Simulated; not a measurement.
# NaMoH2: the cost of one run

Computed with an electronic-structure code (DFT PBE, scalar-relativistic, plane waves, PAW, unless a step's input says otherwise).

1 further run of the same task is left out (it didn't finish).

## (1) The starting structure

The structure is trigonal, space group P3m1 (No. 156). The conventional cell has a = 3.791 Å, b = 3.791 Å, c = 6.402 Å, α = 90.00°, β = 90.00°, γ = 120.00°. Na (site symmetry 3m) is surrounded by 4 H at 2.50 Å. H (site symmetry 3m) is surrounded by 1 Mo at 2.17 Å and 3 Na at 2.50 Å. H (site symmetry 3m) has 3 Mo at 2.25 Å and 1 Na at 2.50 Å as nearest neighbours. Mo (site symmetry 3m) is surrounded by 4 H at 2.17 to 2.25 Å.

As a file:

```
Na H Mo
1.0
     3.79057    0.00000    0.00000
    -1.89529    3.28273    0.00000
     0.00000    0.00000    6.40239
Na H Mo
1 2 1
Direct
  0.33333 0.66667 0.52671
  0.00000 0.00000 0.33862
  0.33333 0.66667 0.91687
  0.00000 0.00000 0.00000
```

Recipe of the guess: close-packed metal layers stacked AB|A, with sites between them filled layer by layer (P3m1, No. 156). The dimensions are guesses.

## (2) Probe: one point on a coarse mesh

input.yaml reads:

```yaml
crystal:
  lattice:
    - [3.79057361, 0.0, 0.0]
    - [-1.89528681, 3.28273304, 0.0]
    - [0.0, 0.0, 6.40239498]
  atoms:
    - { symbol: Na, position: [0.33333333, 0.66666667, 0.52671184] }
    - { symbol: H, position: [0.0, 0.0, 0.33862428] }
    - { symbol: H, position: [0.33333333, 0.66666667, 0.91686591] }
    - { symbol: Mo, position: [0.0, 0.0, 0.0] }
basis:
  ecutwfc: 420
kpoints:
  mp_grid: { grid: [6, 6, 4] }
hamiltonian:
  xc: pbe
scf:
  occupations: { method: gaussian, width: 0.1 }
  lower_state_search: "off"
output:
  forces: true
  stress: true
  eigenvalues: true
```

Command:

```sh
$ dft run input.yaml --threads 1 --pin off --max-ram 2560MiB --backend cpu --events-out ev --progress --plain --runs-dir out
```

Q: Estimate wall time and peak memory on 1 thread of Arm Neoverse N1, shared host.

About 5.8 s, with a peak of 0.33 GiB.
